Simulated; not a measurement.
# Hf3Pb2: a trial structure relaxed

Where does this trial cell of Hf3Pb2 go when cell and atoms are let free?

Computed with an electronic-structure code (DFT PBE, scalar-relativistic, plane waves, PAW, unless a step's input says otherwise).

3 further runs of the same task are left out: 2 that didn't finish, 1 set aside as unsound or not needed.

**1. The system as given**

It takes space group Pm-3m (No. 221, cubic). Conventional cell: a = 4.175 Å, b = 4.175 Å, c = 4.175 Å, α = 90.00°, β = 90.00°, γ = 90.00°. Hf (site symmetry 4/mmm) has 2 Pb at 2.09 Å as nearest neighbours. Pb (site symmetry m-3m) has 12 Hf at 2.95 Å as nearest neighbours. Pb (site symmetry m-3m) is surrounded by 6 Hf at 2.09 Å.

As a file:

```cif
data_structure
_symmetry_space_group_name_H-M 'P 1'
_symmetry_Int_Tables_number 1
_cell_length_a 4.1751
_cell_length_b 4.1751
_cell_length_c 4.1751
_cell_angle_alpha 90.000
_cell_angle_beta 90.000
_cell_angle_gamma 90.000
_cell_volume 72.78
loop_
_atom_site_label
_atom_site_type_symbol
_atom_site_fract_x
_atom_site_fract_y
_atom_site_fract_z
_atom_site_occupancy
Hf1 Hf 0.00000 0.50000 0.50000 1
Hf2 Hf 0.50000 0.00000 0.50000 1
Hf3 Hf 0.50000 0.50000 0.00000 1
Pb1 Pb 0.00000 0.00000 0.00000 1
Pb2 Pb 0.50000 0.50000 0.50000 1
```

A structure generator made this guess: random cell by space group and Wyckoff sites (Pm-3m, No. 221). Lengths come from tabulated atomic sizes and are only a guess.

**2. Probe: one point on a coarse mesh**

Contents of input.yaml:

```yaml
crystal:
  lattice:
    - [4.17510117, 0.0, 0.0]
    - [0.0, 4.17510117, 0.0]
    - [0.0, 0.0, 4.17510117]
  atoms:
    - { symbol: Hf, position: [0.0, 0.5, 0.5] }
    - { symbol: Hf, position: [0.5, 0.0, 0.5] }
    - { symbol: Hf, position: [0.5, 0.5, 0.0] }
    - { symbol: Pb, position: [0.0, 0.0, 0.0] }
    - { symbol: Pb, position: [0.5, 0.5, 0.5] }
basis:
  ecutwfc: 420
kpoints:
  mp_grid: { grid: [4, 4, 4] }
hamiltonian:
  xc: pbe
scf:
  occupations: { method: gaussian, width: 0.1 }
  lower_state_search: "off"
output:
  forces: true
  stress: true
  eigenvalues: true
```

Started as:

```sh
$ dft run input.yaml --threads 1 --pin off --max-ram 2048MiB --backend cpu --events-out ev --progress --plain --runs-dir out
```

Log, shortened:

```text
Warning: RAYON_NUM_THREADS=1 ignored (pool sized by the plan → 1); use --threads N
[...]
Pseudopotentials: kind: paw
Pseudopotential: Hf, paw, valence charge 26, recommended cutoff 420 eV (normal), Hf.paw
Pseudopotential: Pb, paw, valence charge 14, recommended cutoff 420 eV (normal), Pb.paw
Functional definition: PBE
[...]
Crystal: 5 atoms, lattice volume = 72.778 Å³
Basis set: ecut = 420 eV, 1365 PW (Γ), exchange–correlation on 60×60×60 points (8 copies of the dense FFT grid, shifted against one another)
Bands: 64, of which v1, the nominal top of the filled ones, is band 53 counted from 1 (52 counted from 0)
Symmetry: 48 space group operations
Space group: Pm-3m (ITA 221), of the structure as read, at distance tolerance 4.2e-5 Å
[...]
SCF converged after 9 iterations
Free energy (F): -70940.906724 eV
[...]
E sigma→0 (E₀):  -70940.900673 eV
Entropy (-TS):   -0.012101 eV (-2.420 meV/atom)
Fermi energy:    28.871981 eV
[...]
--- Forces (eV/Å), atoms counted from 1 ---
  atom   1  Hf     0.00000000    -0.00000000    -0.00000000
  atom   2  Hf     0.00000000    -0.00000000    -0.00000000
  atom   3  Hf     0.00000000    -0.00000000    -0.00000000
  atom   4  Pb    -0.00000000    -0.00000000     0.00000000
  atom   5  Pb     0.00000000    -0.00000000     0.00000000
[...]
--- Stress (GPa, compression-positive) ---
      227.220776       0.000000       0.000000
       -0.000000     227.220776       0.000000
        0.000000       0.000000     227.220776
  P = ⅓ Tr σ = 227.2208 GPa (2272.208 kbar)
--- Band table (eV; the first three rows and the last of 10) ---
[...]
```

Run time: 5.3 s. Hardware: 1 thread of Arm Neoverse V1, shared host; peak memory 0.36 GiB.

From the probe: pressure 227.2 GPa, largest force 0.00 eV/Å, gap on this mesh none (metal). A cheap, loose relaxation comes first.

(Continued in part 2 of 3.)
